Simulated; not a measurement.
# An O vacancy in spinel ZnAl2O4, 55 atoms, charge +2, part 2 of 2

PAW.

**4. Nudged elastic band for the jump**

Input file in.yaml:

```yaml
crystal:
  lattice:
    - [8.090807, 0.000000, 0.000000]
    - [0.000000, 8.090807, 0.000000]
    - [0.000000, 0.000000, 8.090807]
  atoms:
    - { symbol: Zn, position: [0.866616, 0.371027, 0.378351] }
    - { symbol: Zn, position: [0.370807, 0.866778, 0.378314] }
    - { symbol: Zn, position: [0.370802, 0.370994, 0.882483] }
    - { symbol: Zn, position: [0.125434, 0.125749, 0.121800] }
    - { symbol: Zn, position: [0.878650, 0.878735, 0.870579] }
    - { symbol: Zn, position: [0.657816, 0.658076, 0.091967] }
    - { symbol: Zn, position: [0.627952, 0.125726, 0.624401] }
    - { symbol: Zn, position: [0.125442, 0.628253, 0.624431] }
    - { symbol: Al, position: [0.499295, 0.999121, 0.996767] }
    - { symbol: Al, position: [0.749884, 0.247756, 0.999595] }
    - { symbol: Al, position: [0.752731, 0.999197, 0.250201] }
    - { symbol: Al, position: [0.998880, 0.499539, 0.996774] }
    - { symbol: Al, position: [0.247551, 0.750092, 0.999639] }
    - { symbol: Al, position: [0.001305, 0.001517, 0.498655] }
    - { symbol: Al, position: [0.498248, 0.498499, 0.529431] }
    - { symbol: Al, position: [0.250605, 0.250804, 0.498934] }
    - { symbol: Al, position: [0.219949, 0.498455, 0.251276] }
    - { symbol: Al, position: [0.498206, 0.220229, 0.251225] }
    - { symbol: Al, position: [0.749956, 0.750180, 0.501975] }
    - { symbol: Al, position: [0.250816, 0.001531, 0.748221] }
    - { symbol: Al, position: [0.752714, 0.499580, 0.750590] }
    - { symbol: Al, position: [0.998935, 0.752938, 0.250182] }
    - { symbol: Al, position: [0.001277, 0.251068, 0.748200] }
    - { symbol: Al, position: [0.499305, 0.752960, 0.750582] }
    - { symbol: O, position: [0.513482, 0.999811, 0.236035] }
    - { symbol: O, position: [0.729438, 0.235394, 0.236577] }
    - { symbol: O, position: [0.512821, 0.235585, 0.019950] }
    - { symbol: O, position: [0.735470, 0.011720, 0.014029] }
    - { symbol: O, position: [0.999532, 0.513722, 0.235994] }
    - { symbol: O, position: [0.235110, 0.729691, 0.236553] }
    - { symbol: O, position: [0.011529, 0.735669, 0.014056] }
    - { symbol: O, position: [0.235356, 0.513028, 0.019921] }
    - { symbol: O, position: [0.016144, 0.016412, 0.733394] }
    - { symbol: O, position: [0.238886, 0.239134, 0.732514] }
    - { symbol: O, position: [0.016898, 0.239439, 0.510345] }
    - { symbol: O, position: [0.239215, 0.017107, 0.510343] }
    - { symbol: O, position: [0.273750, 0.273989, 0.258630] }
    - { symbol: O, position: [0.490829, 0.273764, 0.475923] }
    - { symbol: O, position: [0.273476, 0.491101, 0.475974] }
    - { symbol: O, position: [0.513537, 0.513788, 0.749897] }
    - { symbol: O, position: [0.735277, 0.735552, 0.737889] }
    - { symbol: O, position: [0.512885, 0.729870, 0.514153] }
    - { symbol: O, position: [0.729613, 0.513126, 0.514125] }
    - { symbol: O, position: [0.764113, 0.764329, 0.266142] }
    - { symbol: O, position: [0.987742, 0.987963, 0.262632] }
    - { symbol: O, position: [0.986064, 0.764171, 0.485151] }
    - { symbol: O, position: [0.763933, 0.986328, 0.485191] }
    - { symbol: O, position: [0.764127, 0.264746, 0.763541] }
    - { symbol: O, position: [0.987669, 0.487003, 0.761734] }
    - { symbol: O, position: [0.986007, 0.264536, 0.985524] }
    - { symbol: O, position: [0.763803, 0.483834, 0.985496] }
    - { symbol: O, position: [0.264481, 0.764384, 0.763592] }
    - { symbol: O, position: [0.486752, 0.987945, 0.761718] }
    - { symbol: O, position: [0.483545, 0.764068, 0.985482] }
    - { symbol: O, position: [0.264242, 0.986266, 0.985561] }
  symmetry: { detect: false }
kpoints:
  mp_grid: { grid: [1, 1, 1], shift: [0.25, 0.25, 0.25] }
hamiltonian:
  xc: pbesol
total_charge: 2
scf:
  occupations: { method: fermi_dirac, width: 0.01 }
neb:
  images: 5
  f_tol: 0.06
  max_iterations: 90
  relax_end_points: true
  final_atoms:
    - { symbol: Zn, position: [0.866616, 0.371027, 0.378351] }
    - { symbol: Zn, position: [0.370807, 0.866778, 0.378314] }
    - { symbol: Zn, position: [0.370802, 0.370994, 0.882483] }
    - { symbol: Zn, position: [0.125434, 0.125749, 0.121800] }
    - { symbol: Zn, position: [0.878650, 0.878735, 0.870579] }
    - { symbol: Zn, position: [0.657816, 0.658076, 0.091967] }
    - { symbol: Zn, position: [0.627952, 0.125726, 0.624401] }
    - { symbol: Zn, position: [0.125442, 0.628253, 0.624431] }
    - { symbol: Al, position: [0.499295, 0.999121, 0.996767] }
    - { symbol: Al, position: [0.749884, 0.247756, 0.999595] }
    - { symbol: Al, position: [0.752731, 0.999197, 0.250201] }
    - { symbol: Al, position: [0.998880, 0.499539, 0.996774] }
    - { symbol: Al, position: [0.247551, 0.750092, 0.999639] }
    - { symbol: Al, position: [0.001305, 0.001517, 0.498655] }
    - { symbol: Al, position: [0.498248, 0.498499, 0.529431] }
    - { symbol: Al, position: [0.250605, 0.250804, 0.498934] }
    - { symbol: Al, position: [0.219949, 0.498455, 0.251276] }
    - { symbol: Al, position: [0.498206, 0.220229, 0.251225] }
    - { symbol: Al, position: [0.749956, 0.750180, 0.501975] }
    - { symbol: Al, position: [0.250816, 0.001531, 0.748221] }
    - { symbol: Al, position: [0.752714, 0.499580, 0.750590] }
    - { symbol: Al, position: [0.998935, 0.752938, 0.250182] }
    - { symbol: Al, position: [0.001277, 0.251068, 0.748200] }
    - { symbol: Al, position: [0.499305, 0.752960, 0.750582] }
    - { symbol: O, position: [0.513482, 0.999811, 0.236035] }
    - { symbol: O, position: [0.729438, 0.235394, 0.236577] }
    - { symbol: O, position: [0.512821, 0.235585, 0.019950] }
    - { symbol: O, position: [0.735470, 0.011720, 0.014029] }
    - { symbol: O, position: [0.999532, 0.513722, 0.235994] }
    - { symbol: O, position: [0.235110, 0.729691, 0.236553] }
    - { symbol: O, position: [0.011529, 0.735669, 0.014056] }
    - { symbol: O, position: [0.235356, 0.513028, 0.019921] }
    - { symbol: O, position: [0.016144, 0.016412, 0.733394] }
    - { symbol: O, position: [0.238886, 0.239134, 0.732514] }
    - { symbol: O, position: [0.016898, 0.239439, 0.510345] }
    - { symbol: O, position: [0.239215, 0.017107, 0.510343] }
    - { symbol: O, position: [0.273750, 0.273989, 0.258630] }
    - { symbol: O, position: [0.486100, 0.486100, 0.263900] }
    - { symbol: O, position: [0.273476, 0.491101, 0.475974] }
    - { symbol: O, position: [0.513537, 0.513788, 0.749897] }
    - { symbol: O, position: [0.735277, 0.735552, 0.737889] }
    - { symbol: O, position: [0.512885, 0.729870, 0.514153] }
    - { symbol: O, position: [0.729613, 0.513126, 0.514125] }
    - { symbol: O, position: [0.764113, 0.764329, 0.266142] }
    - { symbol: O, position: [0.987742, 0.987963, 0.262632] }
    - { symbol: O, position: [0.986064, 0.764171, 0.485151] }
    - { symbol: O, position: [0.763933, 0.986328, 0.485191] }
    - { symbol: O, position: [0.764127, 0.264746, 0.763541] }
    - { symbol: O, position: [0.987669, 0.487003, 0.761734] }
    - { symbol: O, position: [0.986007, 0.264536, 0.985524] }
    - { symbol: O, position: [0.763803, 0.483834, 0.985496] }
    - { symbol: O, position: [0.264481, 0.764384, 0.763592] }
    - { symbol: O, position: [0.486752, 0.987945, 0.761718] }
    - { symbol: O, position: [0.483545, 0.764068, 0.985482] }
    - { symbol: O, position: [0.264242, 0.986266, 0.985561] }
```

Command:

```
dft run in.yaml --threads 8 --pin off --max-ram 118750MiB --runs-dir r --events-out ev --progress --plain --backend cuda --devices 0, --max-vram 170GiB
```

The program printed:

```text
Pseudopotentials: kind: paw
Functional definition: PBEsol
  exchange = pbesol_x
  correlation = pbesol_c
parallel-image band execution: 3 concurrent image workers
NEB image 0
Crystal: 55 atoms, lattice volume = 529.634 Å³
Basis set: ecut = 420 eV, 10395 PW (Γ), exchange–correlation on 120×120×120 points (8 copies of the dense FFT grid, shifted against one another)
Bands: 219, of which v1, the nominal top of the filled ones, is band 164 counted from 1 (163 counted from 0)
Symmetry: 1 space group operations
k-points: 1
Non-local potential: Zn, projectors of the file, l = 0: 2, l = 1: 2, l = 2: 3, l = 3: 1
Non-local potential: Al, projectors of the file, l = 0: 2, l = 1: 2, l = 2: 1
Non-local potential: O, projectors of the file, l = 0: 2, l = 1: 2, l = 2: 1
PAW form: soft (Blöchl's): semilocal exchange-correlation on the pseudo side does not see the compensation charge
PAW frozen core: Zn, regenerated for the run's functional, and the local potential with it (the file was generated under x = pbe(κ = 0.804, μ = 0.2195149727645171), c = pbe(β = 0.06672455060314922))
PAW frozen core: Al, regenerated for the run's functional, and the local potential with it (the file was generated under x = pbe(κ = 0.804, μ = 0.2195149727645171), c = pbe(β = 0.06672455060314922))
PAW frozen core: O, regenerated for the run's functional, and the local potential with it (the file was generated under x = pbe(κ = 0.804, μ = 0.2195149727645171), c = pbe(β = 0.06672455060314922))
PAW one-centre angular grid: Zn, 590 points (default); XC on 64 Gauss nodes
PAW one-centre angular grid: Al, 110 points (default); XC on 64 Gauss nodes
PAW one-centre angular grid: O, 110 points (default); XC on 64 Gauss nodes
Initial density: superposition of atomic densities (neutral atoms scaled as one to the charged cell's electrons: chi_scale 0, normalization atom), corrected by the library's trained network
Initial wavefunctions: pseudopotential atomic-orbital guess
Functional: x = pbesol(κ = 0.804, μ = 0.12345679012345678), c = pbesol(β = 0.046)
SCF iter   1: F=—  HF=-52111.646348 eV  |F-HF|=—  |Δ(HF+E_count)|=         —  Δρ=1.85e-2  dr2=1.87e0  ethr=1.77e-3  ⟨swp⟩=6.0  Hψ=940  notcnv=0  defer=36
preconditioner: auto → Resta (q_TF=auto, 2.519 Å⁻¹)  ε∞=4.5  [insulator: Δε(μ)=4.080 eV  Ē_g=15.648 eV  σ=0.010 eV  W_gap=1.00  n_scr=146 (ndim 8)  ℏωp=29.2 eV  f_vac=0.000  D(μ)=0.00/eV (n_scr^D=0)  ε∞_Penn≈4.5]
SCF iter   2: F=—  HF=-52111.132516 eV  |F-HF|=—  |Δ(HF+E_count)|=   5.14e-1  Δρ=3.54e-3  dr2=2.99e-1  ethr=5.71e-4  ⟨swp⟩=2.0  Hψ=372  notcnv=0  defer=46
[... 8 lines of SCF cycles left out ...]
SCF iter  11: F=—  HF=-52110.993668 eV  |F-HF|=—  |Δ(HF+E_count)|=   5.07e-7  Δρ=5.85e-6  dr2=1.36e-7  ethr=2.01e-10  ⟨swp⟩=2.0  Hψ=306  notcnv=0  defer=46
SCF iter  12: F=-52110.993668 eV  HF=-52110.993668 eV  |F-HF|=1.18e-8  |Δ(HF+E_count)|=   7.25e-9  Δρ=2.16e-6  dr2=1.72e-8  ethr=3.05e-11  ⟨swp⟩=4.0  Hψ=676  notcnv=0
SCF 1 converged in 12 iterations: F = -52110.993668 eV  dr2 = 1.72e-8
NSCF: frozen V_eff on 1 k-points
NEB image 6
[... 7 lines left out ...]
NSCF: frozen V_eff on 1 k-points
NEB end point (image 0): max|allowed force component| = 9.402e-3 eV/Å (the criterion of neb.relax_end_points is 1.200e-2)
NEB end point (image 6): max|allowed force component| = 4.132e0 eV/Å (the criterion of neb.relax_end_points is 1.200e-2)
NEB image 0, for its relaxation
[... 2 lines left out ...]
[... from here the SCF cycle lines were not kept, up to the last twenty ...]
[... 1 line left out ...]
NEB image 0
NSCF: frozen V_eff on 1 k-points
NEB end point (image 0): relaxed in 3 SCF iterations, -0.000000 eV lower, largest move of an atom 0.000 Å; not tested for a saddle point
NEB image 6, for its relaxation
[... 1 line left out ...]
NEB image 6, for its relaxation
[... 1 line left out ...]
NEB image 6, for its relaxation
[... 1 line left out ...]
NEB image 6, for its relaxation
[... 1 line left out ...]
NEB image 6, for its relaxation
[... 1 line left out ...]
NEB image 6, for its relaxation
[... 1 line left out ...]
[... 18 lines left out ...]
NEB iter   5: max|band force component| = 2.178e-1 eV/Å  barrier→ = 1.7559 eV  barrier← = 1.7559 eV  CI = image 3  Δτ_max = 0.0491 Å  (35 SCF iters)
NEB iter  10: max|band force component| = 9.581e-3 eV/Å  barrier→ = 1.7374 eV  barrier← = 1.7374 eV  CI = image 3  Δτ_max = 0.0000 Å  (240 SCF iters)
SCF converged after 6 iterations
Free energy (F): -52109.256282 eV
Harris-Foulkes:  -52109.256282 eV  (|F-HF|=1.38e-8)
Internal energy: -52109.256282 eV  (E = F + TS)
E sigma→0 (E₀):  -52109.256282 eV
Fermi energy:    9.421322 eV
--- Per-component energies (eV) ---
  E_band       = 456.453216
  E_kinetic    = 6961.450583
  E_local      = -25070.723618  (includes V_loc(G=0)·N_el)
  E_nonlocal   = 6606.355945
  E_hartree    = 10086.423991
  E_xc         = -3994.031379
  E_vxc        = -3813.227329  (∫ρ·V_xc dr)
  E_paw        = -26370.323306  (= ΣΔE_a)
  E_vpaw       = -4400.324232  (= ΣTr[D̂ρ^β])
  E_aug_tail   = 0.074511  (compensation charges beyond the density's cutoff)
  E_ewald      = -20336.261997
  E_core_change = 7.778989  (= ΣΔE_core)
  E_smearing   = -0.000000  (= −TS)
  E_closure    = 0.000000  (closes the sum)
  E_deformation_potential = 33.766721  (in the stress; not in F)
  Σ components = -52109.256282   (vs F -52109.256282, Δ=0.00e0)
--- Forces (eV/Å), atoms counted from 1 ---
  atom   1  Zn     0.00236261    -0.00267059    -0.00266810
  atom   2  Zn    -0.00456744     0.00078560    -0.00055377
  atom   3  Zn    -0.00457285    -0.00053979     0.00074457
[... 2 atoms left out ...]
  atom   6  Zn    -0.00422474    -0.00101438     0.00037251
  atom   7  Zn    -0.00420415     0.00033267    -0.00097553
[... 7 atoms left out ...]
  atom  15  Al    -0.00233595    -0.00023578    -0.00020239
[... 1 atom left out ...]
  atom  17  Al    -0.00058425     0.00067861    -0.00114479
  atom  18  Al     0.00043294     0.00548777     0.00547613
[... 5 atoms left out ...]
  atom  24  Al     0.00078698     0.00308083     0.00307008
[... 1 atom left out ...]
  atom  26  O     -0.00107613     0.00162463     0.00159027
[... 3 atoms left out ...]
  atom  30  O      0.00022428     0.00149224     0.00095448
[... 6 atoms left out ...]
  atom  37  O     -0.00139953    -0.00242690    -0.00240298
  atom  38  O     -0.00259693    -0.00390302    -0.00391731
  atom  39  O      0.00048409     0.00143071     0.00144903
[... 16 atoms left out ...]
  max |Σ_I F_I| component: 1.23e-4 eV/Å
--- Band table (eV) ---
[... 1 line left out ...]
--- NEB band (7 images, 10 band iterations, 626 SCF iterations, 62 more in tests of the images' electronic states and relaxations of end points) ---
  forward barrier  = 1.737386 eV
  backward barrier = 1.737386 eV
  lagrangian_above_aufbau_ev (what the smearing adds, to first order; not taken off the barriers): saddle image -0.000000 eV, end points -0.000000 and -0.000000 eV
  climbing image's point = a first-order saddle point (lowest curvatures found: -3.91 and 4.00 eV/Å²)
  energies are F+E_penalty+E_count in eV, relative to image 0
  image     s (Å)  Δ vs image 0  max|band force component| (eV/Å)
      0    0.0000      0.000000                                 —
      1    0.4702      0.476318                          3.770e-3
      2    0.9405      1.335076                          9.505e-3
  *   3    1.4109      1.737386                          5.487e-3
      4    1.8812      1.335029                          9.581e-3
      5    2.3515      0.476229                          3.797e-3
      6    2.8218      0.000000                                 —
  saddle-point geometry (image 3):
  cell:  # Å, volume = 529.6336 Å³
    - [8.090807, 0.0, 0.0]
    - [0.0, 8.090807, 0.0]
    - [0.0, 0.0, 8.090807]
  atoms:
    - { symbol: Zn, position: [0.8475255085183163, 0.37500724211405767, 0.3746101932824788] }
    - { symbol: Zn, position: [0.3690595459017471, 0.8748347302865718, 0.3744975230609299] }
[... 3 atoms left out ...]
    - { symbol: Zn, position: [0.6504625991864484, 0.648029433628029, 0.10202143397884175] }
[... 8 atoms left out ...]
    - { symbol: Al, position: [0.49702742427389857, 0.5213314826635116, 0.5209344712145595] }
[... 1 atom left out ...]
    - { symbol: Al, position: [0.22647411142690735, 0.4939325113211305, 0.2557193555263279] }
    - { symbol: Al, position: [0.4970234082743163, 0.228812845963891, 0.22841670931303762] }
[... 7 atoms left out ...]
    - { symbol: O, position: [0.7427535723955977, 0.22388504796674855, 0.22348898165080203] }
[... 3 atoms left out ...]
    - { symbol: O, position: [0.23841882664277964, 0.726592631279166, 0.2398230633231359] }
[... 6 atoms left out ...]
    - { symbol: O, position: [0.2625670929510023, 0.263129780726025, 0.26273306518967193] }
    - { symbol: O, position: [0.5218920402154306, 0.37511919044471403, 0.37472178759111496] }
    - { symbol: O, position: [0.26232710703550843, 0.4870692037286491, 0.486672247858553] }
[... 16 atoms left out; the next input holds them all, rounded ...]
```

Run time: 17 s. Hardware: 1 × NVIDIA GB200 with 8 threads of Arm Neoverse-V2, shared host; peak host memory 2.1 GiB.

Images of the final band:

```csv
image,path (Å),energy (eV),O38: x,y,z (Å)
0,0.00,0.000,3.971,2.215,3.851
1,0.47,0.476,4.086,2.442,3.624
2,0.94,1.335,4.175,2.723,3.344
3,1.41,1.737,4.223,3.035,3.032
4,1.88,1.335,4.175,3.347,2.719
5,2.35,0.476,4.085,3.628,2.439
6,2.82,0.000,3.971,3.854,2.212
```

At the highest image the nearest atoms to O38 are Al15 at 1.69 Å, Al18 at 1.69 Å, O37 at 2.46 Å, O39 at 2.46 Å, O26 at 2.49 Å.

The barrier read from these images is 1.74 eV, at the single k point (¼, ¼, ¼) in a cell of 55 atoms.

**5. HSE06 on the same atoms**

Input file in.yaml:

```yaml
crystal:
  lattice:
    - [8.090807, 0.000000, 0.000000]
    - [0.000000, 8.090807, 0.000000]
    - [0.000000, 0.000000, 8.090807]
  atoms:
    - { symbol: Zn, position: [0.847526, 0.375007, 0.374610] }
    - { symbol: Zn, position: [0.369060, 0.874835, 0.374498] }
    - { symbol: Zn, position: [0.369060, 0.374894, 0.874438] }
    - { symbol: Zn, position: [0.121246, 0.121877, 0.121480] }
    - { symbol: Zn, position: [0.884194, 0.874873, 0.874476] }
    - { symbol: Zn, position: [0.650463, 0.648029, 0.102021] }
    - { symbol: Zn, position: [0.650461, 0.102420, 0.647631] }
    - { symbol: Zn, position: [0.121202, 0.628479, 0.628082] }
    - { symbol: Al, position: [0.498342, 0.996399, 0.996002] }
    - { symbol: Al, position: [0.753416, 0.245181, 0.996868] }
    - { symbol: Al, position: [0.753416, 0.997264, 0.244784] }
    - { symbol: Al, position: [0.000231, 0.496845, 0.001441] }
    - { symbol: Al, position: [0.248335, 0.747911, 0.001813] }
    - { symbol: Al, position: [0.000231, 0.001837, 0.496449] }
    - { symbol: Al, position: [0.497027, 0.521331, 0.520934] }
    - { symbol: Al, position: [0.226473, 0.256117, 0.493536] }
    - { symbol: Al, position: [0.226474, 0.493933, 0.255719] }
    - { symbol: Al, position: [0.497023, 0.228813, 0.228417] }
    - { symbol: Al, position: [0.753473, 0.752875, 0.504607] }
    - { symbol: Al, position: [0.248335, 0.002210, 0.747513] }
    - { symbol: Al, position: [0.753473, 0.505003, 0.752478] }
    - { symbol: Al, position: [0.000236, 0.748310, 0.252849] }
    - { symbol: Al, position: [0.000235, 0.253245, 0.747913] }
    - { symbol: Al, position: [0.498334, 0.753699, 0.753303] }
    - { symbol: O, position: [0.512997, 0.006521, 0.233726] }
    - { symbol: O, position: [0.742754, 0.223885, 0.223489] }
    - { symbol: O, position: [0.512997, 0.234123, 0.006125] }
    - { symbol: O, position: [0.733148, 0.007367, 0.006971] }
    - { symbol: O, position: [0.002443, 0.511001, 0.238670] }
    - { symbol: O, position: [0.238419, 0.726593, 0.239823] }
    - { symbol: O, position: [0.014597, 0.732974, 0.016805] }
    - { symbol: O, position: [0.238723, 0.509690, 0.023103] }
    - { symbol: O, position: [0.014597, 0.017202, 0.732577] }
    - { symbol: O, position: [0.238419, 0.240220, 0.726196] }
    - { symbol: O, position: [0.002442, 0.239067, 0.510604] }
    - { symbol: O, position: [0.238723, 0.023500, 0.509293] }
    - { symbol: O, position: [0.262567, 0.263130, 0.262733] }
    - { symbol: O, position: [0.521892, 0.375119, 0.374722] }
    - { symbol: O, position: [0.262327, 0.487069, 0.486672] }
    - { symbol: O, position: [0.513018, 0.516025, 0.743183] }
    - { symbol: O, position: [0.732977, 0.742644, 0.742248] }
    - { symbol: O, position: [0.513018, 0.743580, 0.515629] }
    - { symbol: O, position: [0.743260, 0.526313, 0.525916] }
    - { symbol: O, position: [0.763476, 0.762995, 0.267267] }
    - { symbol: O, position: [0.987954, 0.982106, 0.261845] }
    - { symbol: O, position: [0.987935, 0.768084, 0.487413] }
    - { symbol: O, position: [0.763184, 0.987167, 0.482386] }
    - { symbol: O, position: [0.763476, 0.267664, 0.762598] }
    - { symbol: O, position: [0.987935, 0.487809, 0.767687] }
    - { symbol: O, position: [0.987954, 0.262241, 0.981710] }
    - { symbol: O, position: [0.763184, 0.482782, 0.986771] }
    - { symbol: O, position: [0.263869, 0.764966, 0.764569] }
    - { symbol: O, position: [0.483139, 0.988018, 0.761524] }
    - { symbol: O, position: [0.483139, 0.761921, 0.987621] }
    - { symbol: O, position: [0.263708, 0.985288, 0.984891] }
  symmetry: { detect: false }
kpoints:
  mp_grid: { grid: [1, 1, 1], shift: [0.25, 0.25, 0.25] }
hamiltonian:
  xc: hse06
total_charge: 2
scf:
  occupations: { method: fermi_dirac, width: 0.01 }
output:
  forces: true
  eigenvalues: true
  populations: true
  charged_corrections: { epsilon: 8.5 }
  eigenstates: { kpoints: [[0.25, 0.25, 0.25]], e_range: [-6.0, 6.0], localisation: true }
```

Command:

```
dft run in.yaml --threads 8 --pin off --max-ram 118750MiB --runs-dir r --events-out ev --progress --plain --backend cuda --devices 0, --max-vram 170GiB
```

The log of this run was not kept. Its report gave:

```csv
item,value
plane waves,10395
k points,1
bands,219
electrons,328
SCF iterations,18
outer exchange loops,2
free energy (eV),-52828.3880
E at zero smearing (eV),-52828.3880
Fermi energy (eV),9.147
largest force (eV/Å),0.305 on atom 42
monopole term (eV),1.188
```

It took 7.3 s on 1 × NVIDIA GB200 with 8 threads of Arm Neoverse-V2, shared host; peak host memory 2.4 GiB.

Top filled level 6.527 eV, lowest empty level 11.766 eV: 5.24 eV apart at the single k point (¼, ¼, ¼).

The states next to the gap (eigenstates.tsv), from the top filled level:

```csv
level (eV),spin,filling,atoms sharing it,main element,its share,largest atom
-0.58,both,2.00,23.4,O,0.82,O43 (0.12)
0.00,both,2.00,4.3,O,0.92,O38 (0.45)
5.24,both,0.00,17.0,O,0.49,Zn6 (0.14)
```

**6. Results**

What follows sums up all 2 parts.

| level | time | top filled to lowest empty (eV) |
| --- | --- | --- |
| PBEsol, relaxation | 3.4 s (GPU) | 3.52 |
| HSE06 | 6.9 s (GPU) | 5.21 |
| HSE06, at the band's top | 7.3 s (GPU) | 5.24 |

```
                   quantity                             value
                 relaxation  6 recorded steps, 2.89 eV gained
              largest shift                      0.44 Å (Zn6)
barrier forwards, backwards                     1.74, 1.74 eV
                       jump                       O by 2.32 Å
            band iterations                                10
    top less start by HSE06                           1.70 eV
```

**What this shows.** The relaxation lowers the energy by 2.89 eV; the largest shift is 0.44 Å (Zn6). The PBEsol barrier is 1.74 eV forwards and 1.74 eV back, about 67 times kT at 300 K, without charge corrections. The cell's size and k points aren't converged for it. The top is a first-order saddle. On the same two geometries HSE06 gives 1.70 eV. At the same k points, PBEsol gives a spacing 1.69 eV smaller than the 5.21 eV of HSE06. In a defect cell this spacing can involve defect levels, so it need not be the gap.
